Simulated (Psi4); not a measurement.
**C2F6O (SMILES FC(F)(F)OC(F)(F)F) at wB97X-V/def2-SVP**

Aim: the vertical ionisation energy of C2F6O at wB97X-V/def2-SVP, from 2 runs. 

Program for the calculation: Psi4 1.11.

### 1 The molecule

C2F6O has 9 atoms, charge 0, and is taken as a singlet. SMILES: `FC(F)(F)OC(F)(F)F`. The coordinates come from a PBE0-D4/def2-TZVP relaxation.

Bond lengths: F1–C2 1.316 Å, C2–F3 1.325 Å, C2–F4 1.324 Å, C2–O5 1.371 Å, O5–C6 1.371 Å, C6–F7 1.316 Å, C6–F8 1.324 Å, C6–F9 1.325 Å. Some angles: F1–C2–F3 109.4°, F1–C2–F4 108.9°, F1–C2–O5 106.5°, F3–C2–F4 108.3°, F3–C2–O5 112.3°, F4–C2–O5 111.4°, C2–O5–C6 120.1°, O5–C6–F7 106.5°, O5–C6–F8 111.4°, O5–C6–F9 112.3°.

### 2 The energy at wB97X-V/def2-SVP

Input file c2f6o.json:

```json
{
 "schema_name": "qcschema_input",
 "schema_version": 1,
 "molecule": {
  "schema_name": "qcschema_molecule",
  "schema_version": 2,
  "symbols": ["F", "C", "F", "F", "O", "C", "F", "F", "F"],
  "geometry": [3.92437535, -0.72661859, -1.88925369, 1.46975339, -0.81161847, -1.49492454, 0.30211052, 0.57315393, -3.22438299, 0.69424758, -3.17914295, -1.72917499, 1.07837221, 0.07857481, 0.90687957, -1.29058846, 0.82467648, 1.64559241, -1.25876547, 0.92052339, 4.13109249, -1.85213947, 3.09491786, 0.7555503, -3.06734675, -0.77444756, 0.89862146],
  "molecular_charge": 0,
  "molecular_multiplicity": 1,
  "fix_symmetry": "c1",
  "fix_com": true,
  "fix_orientation": true
 },
 "driver": "energy",
 "model": {
  "method": "wb97x-v",
  "basis": "def2-SVP"
 },
 "keywords": {
  "puream": true,
  "e_convergence": 1e-09,
  "d_convergence": 1e-08,
  "scf_type": "pk",
  "dft_radial_points": 99,
  "dft_spherical_points": 590
 }
}
```

On the command line:

```sh
$ psi4 --qcschema c2f6o.json -n 1 --memory 2200MB
```

stdout:

```text
[...]
  Running in c1 symmetry.
[...]
  Nuclear repulsion =  565.577163981826061
[...]
  Multiplicity = 1
[...]
  Nalpha       = 37
  Nbeta        = 37
[...]
    Number of basis functions: 126
[...]
   @RKS iter   1:  -749.46161703390339   -3.17881e-02   6.65236e-03 ADIIS/DIIS
[...]
   @RKS iter  10:  -749.70954936020109   -8.67431e-11   9.32852e-09 DIIS
[...]
    Orbital Energies [Eh]
    ---------------------
    Doubly Occupied:
       1A    -24.835493     2A    -24.835422     3A    -24.830378
       4A    -24.830349     5A    -24.829388     6A    -24.829303
       7A    -19.327042     8A    -10.617273     9A    -10.617257
      10A     -1.495575    11A     -1.477333    12A     -1.382423
      13A     -1.380310    14A     -1.376938    15A     -1.374186
      16A     -1.266389    17A     -0.918112    18A     -0.828072
      19A     -0.795406    20A     -0.772563    21A     -0.768930
      22A     -0.748480    23A     -0.741612    24A     -0.666575
      25A     -0.628795    26A     -0.623880    27A     -0.617785
      28A     -0.613173    29A     -0.592602    30A     -0.592306
      31A     -0.575054    32A     -0.568426    33A     -0.566014
      34A     -0.553053    35A     -0.552435    36A     -0.540635
[...]
  @RKS Final Energy:  -749.70954936020109
   => Energetics <=
    Nuclear Repulsion Energy =            565.5771639818260610
    One-Electron Energy =               -2164.5740416347507562
    Two-Electron Energy =                 908.1477317557034894
    DFT Exchange-Correlation Energy =     -59.1588901755283914
    Empirical Dispersion Energy =           0.0000000000000000
    VV10 Nonlocal Energy =                  0.2984867125485764
    Total Energy =                       -749.7095493602010947
[...]
 Multipole Moments:
 ------------------------------------------------------------------------------------
     Multipole            Electronic (a.u.)      Nuclear  (a.u.)        Total (a.u.)
 ------------------------------------------------------------------------------------
 L = 1.  Multiply by 2.5417464519 to convert [e a0] to [Debye]
 Dipole X            :          1.5864467           -1.6156969           -0.0292502
 Dipole Y            :          0.1154408           -0.1175787           -0.0021379
 Dipole Z            :          1.3342865           -1.3588830           -0.0245965
 Magnitude           :                                                    0.0382771
[...]
```

The result, in JSON:

```text
{
 "driver": "energy",
 "model": {
  "method": "wb97x-v",
  "basis": "def2-SVP"
 },
 "success": true,
 "return_result": -749.7095493602011,
 "properties": {
  "calcinfo_nbasis": 126,
  "calcinfo_nmo": 126,
  "calcinfo_nalpha": 37,
  "calcinfo_nbeta": 37,
  "calcinfo_natom": 9,
  "nuclear_repulsion_energy": 565.5771639818261,
  "return_energy": -749.7095493602011,
  "scf_one_electron_energy": -2164.5740416347508,
  "scf_two_electron_energy": 908.1477317557035,
  "scf_vv10_energy": 0.29848671254857645,
  "scf_xc_energy": -59.15889017552839,
  "scf_dipole_moment": [-0.029250212388997943, -0.0021378934242545222, -0.024596539358166858],
  "scf_total_energy": -749.7095493602011,
  "scf_iterations": 10
 }
}
```

Run time: 3.6 min. Hardware: 1 thread of Intel Xeon Platinum 8259CL at 2.50GHz (Skylake/Cascade Lake), shared host; peak memory 1.1 GiB.

### 3 The doublet cation, same level

Input file calc.dat:

```
memory 2200 mb

molecule m {
  1 2
  F
  C 1 r2
  F 2 r3 1 a3
  F 2 r4 1 a4 3 d4
  O 2 r5 1 a5 4 d5
  C 5 r6 2 a6 1 d6
  F 6 r7 5 a7 2 d7
  F 6 r8 7 a8 5 d8
  F 6 r9 7 a9 8 d9

  r2 = 1.316353
  r3 = 1.325271
  a3 = 109.37212
  r4 = 1.324155
  a4 = 108.863
  d4 = 118.15635
  r5 = 1.371201
  a5 = 106.5134
  d5 = 120.23872
  r6 = 1.371206
  a6 = 120.08309
  d6 = 163.3939
  r7 = 1.316355
  a7 = 106.51393
  d7 = 163.3853
  r8 = 1.324161
  a8 = 108.8632
  d8 = -120.23865
  r9 = 1.325273
  a9 = 109.37174
  d9 = -118.15587
  symmetry c1
}

set {
  basis                def2-SVP
  reference            uks
  puream               true
  e_convergence        1e-09
  d_convergence        1e-08
  scf_type             pk
  dft_radial_points    99
  dft_spherical_points 590
  maxiter              100
}

e_tot, wfn = energy("wb97x-v", return_wfn=True)
print_variables()
```

On the command line:

```sh
$ psi4 -n 1 calc.dat calc.out
```

calc.out:

```text
[...]
  Running in c1 symmetry.
[...]
  Nuclear repulsion =  565.577128226668492
[...]
  Multiplicity = 2
[...]
  Nalpha       = 37
  Nbeta        = 36
[...]
    Number of basis functions: 126
[...]
   @UKS iter   1:  -748.92423217608950    5.05595e-01   6.55583e-03 DIIS/ADIIS
[...]
   @UKS iter  20:  -749.18762066275724   -3.05818e-11   9.73594e-09 DIIS
[...]
   @S^2 Observed:                7.542283790E-01
[...]
    Orbital Energies [Eh]
    ---------------------
    Alpha Occupied:
       1A    -25.099236     2A    -25.099150     3A    -25.089818
       4A    -25.089747     5A    -25.073207     6A    -25.073178
       7A    -19.753775     8A    -10.887064     9A    -10.887044
      10A     -1.773168    11A     -1.731431    12A     -1.637653
      13A     -1.634326    14A     -1.630700    15A     -1.623119
      16A     -1.620695    17A     -1.238490    18A     -1.082349
      19A     -1.061984    20A     -1.050961    21A     -1.038937
      22A     -0.998956    23A     -0.984653    24A     -0.949978
      25A     -0.929555    26A     -0.878708    27A     -0.870481
      28A     -0.863145    29A     -0.858393    30A     -0.852288
      31A     -0.836960    32A     -0.822196    33A     -0.820391
      34A     -0.816609    35A     -0.806467    36A     -0.794642
[...]
  @UKS Final Energy:  -749.18762066275724
   => Energetics <=
    Nuclear Repulsion Energy =            565.5771282266684921
    One-Electron Energy =               -2144.9319873948215900
    Two-Electron Energy =                 888.7361365563564277
    DFT Exchange-Correlation Energy =     -58.8647984890178222
    Empirical Dispersion Energy =           0.0000000000000000
    VV10 Nonlocal Energy =                  0.2959004380573092
    Total Energy =                       -749.1876206627572401
[...]
 Multipole Moments:
 ------------------------------------------------------------------------------------
     Multipole            Electronic (a.u.)      Nuclear  (a.u.)        Total (a.u.)
 ------------------------------------------------------------------------------------
 L = 1.  Multiply by 2.5417464519 to convert [e a0] to [Debye]
 Dipole X            :          0.1607173           -0.3404847           -0.1797675
 Dipole Y            :         -0.1964902            0.4161673            0.2196771
 Dipole Z            :          0.2195137           -0.4649380           -0.2454242
 Magnitude           :                                                    0.3752431
[...]
```

It took 7.3 min on 1 thread of Intel Xeon Platinum 8259CL at 2.50GHz (Skylake/Cascade Lake), shared host; peak memory 1.1 GiB.

### 4 What came out

Level: wB97X-V/def2-SVP.

| quantity | value |
| --- | --- |
| singlet C2F6O: total energy | -749.70955 Eh |
| singlet C2F6O: dipole moment | 0.10 D |
| singlet C2F6O: HOMO energy | -13.82 eV |
| singlet C2F6O: LUMO energy | 6.52 eV |
| singlet C2F6O: HOMO–LUMO gap | 20.34 eV |
| doublet cation: total energy | -749.18762 Eh |
| doublet cation: HOMO energy (highest over α and β) | -21.50 eV |
| doublet cation: LUMO energy (lowest over α and β) | -14.55 eV |
| doublet cation: ⟨S²⟩ | 0.754 |
| vertical ionisation energy (to the doublet cation) | 14.202 eV |

In words: Removing an electron at fixed nuclei costs 14.20 eV (1370 kJ/mol). The negative HOMO energy of the first species, 13.82 eV, lies 0.38 eV below that difference.
